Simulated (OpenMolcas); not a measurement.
# Be2Te2 ((BeTe)2 ring): HF/LANL2DZ (RICD fitting, core potential, C-PCM tetrahydrofuran)

Aim: a geometry optimisation of Be2Te2 ((BeTe)2 ring). 

Program for the calculation: OpenMolcas 26.06.

9 further runs of the same task are left out: 5 for a known fault of the program, 1 that didn't finish, 3 set aside as unsound or not needed.

## Step 1: The structure to begin with

The species is Be2Te2 (4 atoms), meant as a singlet with charge 0. All atoms were displaced at random from a relaxed shape. The run starts from this shape.

Bond lengths: Be1–Te2 2.366 Å, Te2–Be3 2.276 Å, Be1–Te4 2.363 Å, Be3–Te4 2.392 Å. Angles: Be1–Te2–Be3 52.9°, Te2–Be1–Te4 126.1°, Te2–Be3–Te4 129.1°, Be1–Te4–Be3 51.6°.

## Step 2: A structure relaxation at HF/LANL2DZ (RICD fitting, core potential, C-PCM tetrahydrofuran)

Contents of calc.inp:

```
&GATEWAY
Coord
4
bohr
Be    -0.12652472    -1.87610309     0.77500881
Te    -2.99491166     1.15160855     2.38672599
Be    -0.09032891     1.73588730    -0.73201943
Te     3.03241895    -1.13584634    -2.29232283
Basis = LANL2DZ
Group = NoSym
RICD
aCD
RF-Input
PCM-Model
Solvent=tetrahydrofuran
Conductor
End of RF-Input
>>> EXPORT MOLCAS_MAXITER=60
>>> Do While
&SEWARD
&SCF
PrOrbitals = 0
&SLAPAF
>>> EndDo
```

Started as:

```console
$ export MOLCAS_MEM=1860
$ pymolcas calc.inp > calc.log
```

What it wrote:

```text
--- Start Module: gateway ---
[...]
--- Stop Module: gateway /rc=_RC_ALL_IS_WELL_ ---
[...]
      Basis functions           34
[...]
       Convergence after  10 Iterations
[...]
::    Total SCF energy                                -45.0685682400
[...]
 *              Molecular gradients               *
 **************************************************
  Irreducible representation: a
 ------------------------------------------------------------------------------------------
                              X                       Y                       Z
 ------------------------------------------------------------------------------------------
  BE1              -2.59406438759369E-03    1.62815314101221E-02   -6.86706435406959E-03
  TE2              -4.08150818195985E-03    7.43253137586608E-03    3.08312241968300E-03
  BE3              -1.17874466324991E-02   -1.74854081031701E-02    1.57359638363881E-02
  TE4               1.84630192020561E-02   -6.22865468281830E-03   -1.19520219020006E-02
 ------------------------------------------------------------------------------------------
[...]
--- Start Module: slapaf ---
[...]
 Geometry is converged in   8 iterations to a Minimum Structure
*****************************************************************************************************************
*****************************************************************************************************************
++ Geometry section
********************************************************************************
  Geometrical information of the final structure
********************************************************************************
  NOTE: on convergence the final predicted structure will be printed here.
  This is not identical to the structure printed in the head of the output.
 *********************************************************
[...]
--- Stop Module: slapaf /rc=_RC_INVOKED_OTHER_MODULE_ ---
--- Start Module: last_energy ---
[...]
       Convergence after   4 Iterations
[...]
::    Total SCF energy                                -45.0766710011
[...]
      Total spin, S                                     0.0000000000
[...]
      Total electronic charge=   20.000000
      Total            charge=   -0.000000
[...]
      Dipole Moment (debye):
      Origin of the operator (angstrom)=   -0.0249   -0.0164    0.0176
                   X=  2.6502E-02               Y= -2.1723E-03               Z=  9.8526E-04           Total=  2.6609E-02
      Quadrupole Moment (debye*angstrom):
[...]
--- Stop Module: last_energy /rc=_RC_ALL_IS_WELL_ ---
[...]
```

It took 24 s on 1 thread of Arm Neoverse V1, shared host; peak memory 0.094 GiB.

The path in brief:

| step | energy from the first frame kept (eV) | largest force (eV/Å) |
| --- | --- | --- |
| 0 | 0.0000 | 1.3530 |
| 1 | -0.1141 | 0.9243 |
| 2 | -0.1907 | 0.2844 |
| 3 | -0.2143 | 0.1856 |
| 4 | -0.2187 | 0.1463 |
| 5 | -0.2193 | 0.1230 |
| 6 | -0.2205 | 0.0186 |
| 7 | -0.2205 | 0.0150 |

After the run. Bond lengths: Be1–Te2 2.325 Å, Te2–Be3 2.324 Å, Be1–Te4 2.323 Å, Be3–Te4 2.322 Å. Angles: Be1–Te2–Be3 60.0°, Te2–Be1–Te4 119.9°, Te2–Be3–Te4 120.0°, Be1–Te4–Be3 60.1°.

## Step 3: Outcome

Level: HF/LANL2DZ (RICD fitting, core potential, C-PCM tetrahydrofuran).

| quantity | value |
| --- | --- |
| total energy at the end | -45.07667 Eh |
| dipole moment | 0.03 D |
| HOMO energy | -7.76 eV |
| LUMO energy | 0.62 eV |
| HOMO–LUMO gap | 8.39 eV |

What this shows: At the final geometry: Bond lengths: Be1–Te2 2.325 Å, Te2–Be3 2.324 Å, Be1–Te4 2.323 Å, Be3–Te4 2.322 Å. Angles: Be1–Te2–Be3 60.0°, Te2–Be1–Te4 119.9°, Te2–Be3–Te4 120.0°, Be1–Te4–Be3 60.1°. The optimisation took 7 steps and changed the energy by -0.220 eV.
